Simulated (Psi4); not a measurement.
**InI3 (indium triiodide): BHLYP/def2-SVP (core potential)**

Aim: the vertical ionisation energy of InI3 (indium triiodide) at BHLYP/def2-SVP (core potential), from 2 runs. 

Program for the calculation: Psi4 1.11.

2 further runs of the same task are left out: 2 set aside as unsound or not needed. Runs told in other sessions of the task aren't counted.

## 1. The structure to begin with

InI3: 4 atoms, total charge 0, spin state singlet. SMILES: `[I][In]([I])[I]`. The shape is that of a PBE0-D4/def2-TZVP optimisation.

Bond lengths: I1–In2 2.637 Å, In2–I3 2.637 Å, In2–I4 2.637 Å. Angles: I1–In2–I3 120.0°, I1–In2–I4 120.0°, I3–In2–I4 120.0°.

## 2. Energy and forces at BHLYP/def2-SVP (core potential)

File input.json:

```json
{
 "schema_name": "qcschema_input",
 "schema_version": 1,
 "molecule": {
  "schema_name": "qcschema_molecule",
  "schema_version": 2,
  "symbols": ["I", "In", "I", "I"],
  "geometry": [-0.46689463, 0.74732999, 4.90548336, 1.89e-05, -1.89e-05, -9.449e-05, 2.35376727, -4.05527667, -1.69001987, -1.88689154, 3.30798448, -3.2153501],
  "molecular_charge": 0,
  "molecular_multiplicity": 1,
  "fix_symmetry": "c1",
  "fix_com": true,
  "fix_orientation": true
 },
 "driver": "gradient",
 "model": {
  "method": "bhhlyp",
  "basis": "def2-SVP"
 },
 "keywords": {
  "puream": true,
  "e_convergence": 1e-09,
  "d_convergence": 1e-08,
  "scf_type": "pk",
  "dft_radial_points": 99,
  "dft_spherical_points": 590,
  "scf_properties": ["DIPOLE", "MAYER_INDICES", "WIBERG_LOWDIN_INDICES"]
 }
}
```

On the command line:

```bash
$ psi4 --qcschema input.json -n 1 --memory 2200MB
```

stdout:

```text
[...]
    !!!  WARNING: ECP capability is in beta. Please check occupations closely.  !!!
[...]
  Running in c1 symmetry.
[...]
  Nuclear repulsion =  533.202809794521613
[...]
  Multiplicity = 1
[...]
  Nalpha       = 48
  Nbeta        = 48
[...]
    Number of basis functions: 104
[...]
   @RKS iter   1: -1082.82726722442794   -9.49766e+00   7.24526e-03 ADIIS/DIIS
[...]
   @RKS iter  11: -1083.17764383837516   -3.41061e-12   1.84426e-09 DIIS
[...]
    Orbital Energies [Eh]
    ---------------------
    Doubly Occupied:
       1A     -7.197850     2A     -7.197849     3A     -7.197844
       4A     -5.157887     5A     -5.157885     6A     -5.157880
       7A     -5.148541     8A     -5.148539     9A     -5.148536
      10A     -5.147433    11A     -5.147432    12A     -5.147428
      13A     -5.023186    14A     -3.373039    15A     -3.368613
      16A     -3.368612    17A     -2.073229    18A     -2.073226
      19A     -2.073221    20A     -2.070146    21A     -2.070142
      22A     -2.070127    23A     -2.069149    24A     -2.069141
      25A     -2.069136    26A     -2.060673    27A     -2.060668
      28A     -2.060666    29A     -2.060647    30A     -2.060645
      31A     -2.060639    32A     -0.948598    33A     -0.947243
      34A     -0.947242    35A     -0.943219    36A     -0.943219
[...]
  @RKS Final Energy: -1083.17764383837516
   => Energetics <=
    Nuclear Repulsion Energy =            533.2028097945216132
    One-Electron Energy =               -2953.1826785973617007
    Two-Electron Energy =                1380.3994665109828475
    DFT Exchange-Correlation Energy =     -43.5972415465180774
    Empirical Dispersion Energy =           0.0000000000000000
    VV10 Nonlocal Energy =                  0.0000000000000000
    Total Energy =                      -1083.1776438383751611
[...]
 Multipole Moments:
 ------------------------------------------------------------------------------------
     Multipole            Electronic (a.u.)      Nuclear  (a.u.)        Total (a.u.)
 ------------------------------------------------------------------------------------
 L = 1.  Multiply by 2.5417464519 to convert [e a0] to [Debye]
 Dipole X            :          0.0000985           -0.0000756            0.0000229
 Dipole Y            :         -0.0005801            0.0005481           -0.0000320
 Dipole Z            :         -0.0009653            0.0008505           -0.0001148
 Magnitude           :                                                    0.0001214
[...]
  -Total Gradient:
     Atom            X                  Y                   Z
    ------   -----------------  -----------------  -----------------
       1        0.000533325527    -0.000854165722    -0.005566351967
       2       -0.000001303723     0.000002419693    -0.000002464813
       3       -0.002669644522     0.004599196722     0.001937722586
       4        0.002148006729    -0.003765427667     0.003630486176
[...]
```

The result, in JSON:

```text
{
 "driver": "gradient",
 "model": {
  "method": "bhhlyp",
  "basis": "def2-SVP"
 },
 "success": true,
 "return_result": [0.0005333255269537301, -0.0008541657215845305, -0.0055663519672154715, -1.3037234732101864e-06, 2.4196931045733226e-06, -2.464813208095154e-06, -0.0026696445223671067, 0.004599196721921994, 0.0019377225858490596, 0.002148006728670989, -0.0037654276674969275, 0.003630486176251259],
 "properties": {
  "calcinfo_nbasis": 104,
  "calcinfo_nmo": 104,
  "calcinfo_nalpha": 48,
  "calcinfo_nbeta": 48,
  "calcinfo_natom": 4,
  "nuclear_repulsion_energy": 533.2028097945216,
  "return_energy": -1083.1776438383752,
  "return_gradient": [0.0005333255269537301, -0.0008541657215845305, -0.0055663519672154715, -1.3037234732101864e-06, 2.4196931045733226e-06, -2.464813208095154e-06, -0.0026696445223671067, 0.004599196721921994, 0.0019377225858490596, 0.002148006728670989, -0.0037654276674969275, 0.003630486176251259],
  "scf_one_electron_energy": -2953.1826785973617,
  "scf_two_electron_energy": 1380.3994665109828,
  "scf_xc_energy": -43.59724154651808,
  "scf_dipole_moment": [2.2897056159543183e-05, -3.2012025352079476e-05, -0.0001148234015251326],
  "scf_total_energy": -1083.1776438383752,
  "scf_total_gradient": [0.0005333255269537301, -0.0008541657215845305, -0.0055663519672154715, -1.3037234732101864e-06, 2.4196931045733226e-06, -2.464813208095154e-06, -0.0026696445223671067, 0.004599196721921994, 0.0019377225858490596, 0.002148006728670989, -0.0037654276674969275, 0.003630486176251259],
  "scf_iterations": 11
 }
}
```

Run time: 68 s. Hardware: 1 thread of Intel Xeon Platinum 8175M at 2.50GHz (Skylake/Cascade Lake), shared host; peak memory 0.87 GiB.

## 3. The doublet cation

File job.py:

```python
import psi4

psi4.set_memory(2200000000)
psi4.set_num_threads(1)
psi4.core.set_output_file('psi4.out', False)

geom = psi4.geometry("""
1 2
I     -0.247070     0.395470     2.595870
In     0.000010    -0.000010    -0.000050
I      1.245560    -2.145960    -0.894320
I     -0.998500     1.750510    -1.701490
symmetry c1
no_reorient
no_com
""")

psi4.set_options({
    'basis': 'def2-SVP',
    'reference': 'uks',
    'puream': True,
    'e_convergence': 1e-09,
    'd_convergence': 1e-08,
    'scf_type': 'pk',
    'dft_radial_points': 99,
    'dft_spherical_points': 590,
    'maxiter': 100,
})

E, wfn = psi4.gradient("bhhlyp", return_wfn=True)
print('gradient / Eh bohr^-1')
print(E.np.round(6))
print(f'energy = {wfn.energy():.10f} Eh')
```

On the command line:

```bash
$ python job.py
```

psi4.out, cut to the lines that bear on the results:

```text
[...]
    !!!  WARNING: ECP capability is in beta. Please check occupations closely.  !!!
[...]
  Running in c1 symmetry.
[...]
  Nuclear repulsion =  533.202809596718794
[...]
  Multiplicity = 2
[...]
  Nalpha       = 48
  Nbeta        = 47
[...]
    Number of basis functions: 104
[...]
   @UKS iter   1: -1082.56344979756500   -9.26561e+00   6.22750e-03 DIIS/ADIIS
[...]
   @UKS iter  40: -1082.81924885571789   -1.11186e-10   8.82913e-09 DIIS
[...]
   @S^2 Observed:                7.575352137E-01
[...]
  @UKS Final Energy: -1082.81924885571789
   => Energetics <=
    Nuclear Repulsion Energy =            533.2028095967187937
    One-Electron Energy =               -2935.5673224815054709
    Two-Electron Energy =                1362.9845378434060876
    DFT Exchange-Correlation Energy =     -43.4392738143374402
    Empirical Dispersion Energy =           0.0000000000000000
    VV10 Nonlocal Energy =                  0.0000000000000000
    Total Energy =                      -1082.8192488557178876
  UHF NO Occupations:
  HONO-2 :   46  A 1.9984197
  HONO-1 :   47  A 1.9984101
[...]
 Multipole Moments:
 ------------------------------------------------------------------------------------
     Multipole            Electronic (a.u.)      Nuclear  (a.u.)        Total (a.u.)
 ------------------------------------------------------------------------------------
 L = 1.  Multiply by 2.5417464519 to convert [e a0] to [Debye]
 Dipole X            :         -0.0004986           -0.0000756           -0.0005742
 Dipole Y            :          0.0004166            0.0005480            0.0009646
 Dipole Z            :          0.0022971            0.0008504            0.0031475
 Magnitude           :                                                    0.0033417
[...]
  -Total Gradient:
     Atom            X                  Y                   Z
    ------   -----------------  -----------------  -----------------
       1        0.000534294115    -0.000855827608    -0.005565609982
       2       -0.000014986526     0.000025151039     0.000070088339
       3       -0.002644712757     0.004556500698     0.001906753326
       4        0.002135576587    -0.003743429850     0.003587920147
[...]
```

The script printed:

```text
gradient / Eh bohr^-1
[[ 5.340e-04 -8.560e-04 -5.566e-03]
 [-1.500e-05  2.500e-05  7.000e-05]
 [-2.645e-03  4.557e-03  1.907e-03]
 [ 2.136e-03 -3.743e-03  3.588e-03]]
energy = -1082.8192488557 Eh
```

Wall time 1.9 min (1 thread of Intel Xeon Platinum 8175M at 2.50GHz (Skylake/Cascade Lake), shared host); peak memory 0.87 GiB.

## 4. What came out

At BHLYP/def2-SVP (core potential):

| quantity | value |
| --- | --- |
| singlet InI3: total energy | -1083.17764 Eh |
| singlet InI3: dipole moment | 0.00 D |
| singlet InI3: HOMO energy | -8.71 eV |
| singlet InI3: LUMO energy | -2.19 eV |
| singlet InI3: HOMO–LUMO gap | 6.53 eV |
| singlet InI3: largest force on an atom | 0.291 eV/Å |
| doublet cation: total energy | -1082.81925 Eh |
| doublet cation: HOMO energy (highest over α and β) | -12.74 eV |
| doublet cation: LUMO energy (lowest over α and β) | -10.79 eV |
| doublet cation: ⟨S²⟩ | 0.758 |
| doublet cation: largest force on an atom | 0.291 eV/Å |
| vertical ionisation energy (to the doublet cation) | 9.752 eV |

In words: Removing an electron at fixed nuclei costs 9.75 eV (225 kcal/mol). The largest force (singlet InI3) is 0.29 eV/Å: the shape isn't a stationary point for this species at this level. −ε(HOMO) before ionisation, 8.71 eV, is 1.04 eV below this ionisation energy.
